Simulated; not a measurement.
**K3Zr2S: a trial structure relaxed**

Aim: relax a trial structure of K3Zr2S and see where it ends.

Method: DFT PBE, scalar-relativistic, plane waves, PAW.

### 1 The structure to begin with

The structure is hexagonal, space group P6/mmm (No. 191). The conventional cell has a = 4.175 Å, b = 4.175 Å, c = 6.951 Å, α = 90.00°, β = 90.00°, γ = 120.00°. K (site symmetry mmm) has 4 K at 2.09 Å and 2 S at 2.09 Å as nearest neighbours. Around Zr (site symmetry -6m2) lie 3 Zr at 2.41 Å. Around S (site symmetry 6/mmm) lie 6 K at 2.09 Å.

As a file:

```cif
data_structure
_symmetry_space_group_name_H-M 'P 1'
_symmetry_Int_Tables_number 1
_cell_length_a 4.1751
_cell_length_b 4.1751
_cell_length_c 6.9506
_cell_angle_alpha 90.000
_cell_angle_beta 90.000
_cell_angle_gamma 120.000
_cell_volume 104.93
loop_
_atom_site_label
_atom_site_type_symbol
_atom_site_fract_x
_atom_site_fract_y
_atom_site_fract_z
_atom_site_occupancy
K1 K 0.50000 0.00000 0.50000 1
K2 K 0.00000 0.50000 0.50000 1
K3 K 0.50000 0.50000 0.50000 1
Zr1 Zr 0.33333 0.66667 0.00000 1
Zr2 Zr 0.66667 0.33333 0.00000 1
S1 S 0.00000 0.00000 0.50000 1
```

Recipe of the guess: random cell by space group and Wyckoff sites (P6/mmm, No. 191). Lengths come from tabulated atomic sizes and are only a guess.

### 2 The guess as it stands, on a coarse mesh

Input file input.yaml:

```yaml
crystal:
  lattice:
    - [4.17509106, 0.0, 0.0]
    - [-2.08754553, 3.61573492, 0.0]
    - [0.0, 0.0, 6.9506392]
  atoms:
    - { symbol: K, position: [0.5, 0.0, 0.5] }
    - { symbol: K, position: [0.0, 0.5, 0.5] }
    - { symbol: K, position: [0.5, 0.5, 0.5] }
    - { symbol: Zr, position: [0.33333333, 0.66666667, 0.0] }
    - { symbol: Zr, position: [0.66666667, 0.33333333, 0.0] }
    - { symbol: S, position: [0.0, 0.0, 0.5] }
basis:
  ecutwfc: 420
kpoints:
  mp_grid: { grid: [6, 6, 4] }
hamiltonian:
  xc: pbe
scf:
  occupations: { method: gaussian, width: 0.1 }
  lower_state_search: "off"
output:
  forces: true
  stress: true
  eigenvalues: true
```

The run is started by

```bash
$ dft run input.yaml --threads 1 --pin off --max-ram 2560MiB --backend cpu --events-out ev --progress --plain --runs-dir out
```

What it wrote, cut to the lines that bear on the results:

```text
[...]
SCF converged after 10 iterations
Free energy (F): -13849.028259 eV
[...]
E sigma→0 (E₀):  -13848.999213 eV
Entropy (-TS):   -0.058091 eV (-9.682 meV/atom)
Fermi energy:    13.583283 eV
[...]
--- Forces (eV/Å), atoms counted from 1 ---
  atom   1  K      0.00000000     0.00000000     0.00000000
  atom   2  K     -0.00000000     0.00000000     0.00000000
  atom   3  K      0.00000000    -0.00000000     0.00000000
  atom   4  Zr     0.00000000     0.00000000     0.00000000
  atom   5  Zr    -0.00000000    -0.00000000     0.00000000
  atom   6  S      0.00000000     0.00000000     0.00000000
[...]
--- Stress (GPa, compression-positive) ---
      146.742303       0.000000       0.000000
        0.000000     146.742303       0.000000
        0.000000       0.000000       2.536252
  P = ⅓ Tr σ = 98.6736 GPa (986.736 kbar)
--- Band table (eV; the first three rows and the last of 21) ---
[...]
```

Wall time 4.9 s (1 thread of Arm Neoverse V2, shared host); peak memory 0.38 GiB.

The probe gives pressure 98.7 GPa, largest force 0.00 eV/Å, gap on this mesh none (metal). A cheap, loose relaxation comes first.

(Part 1 of 3 ends here.)
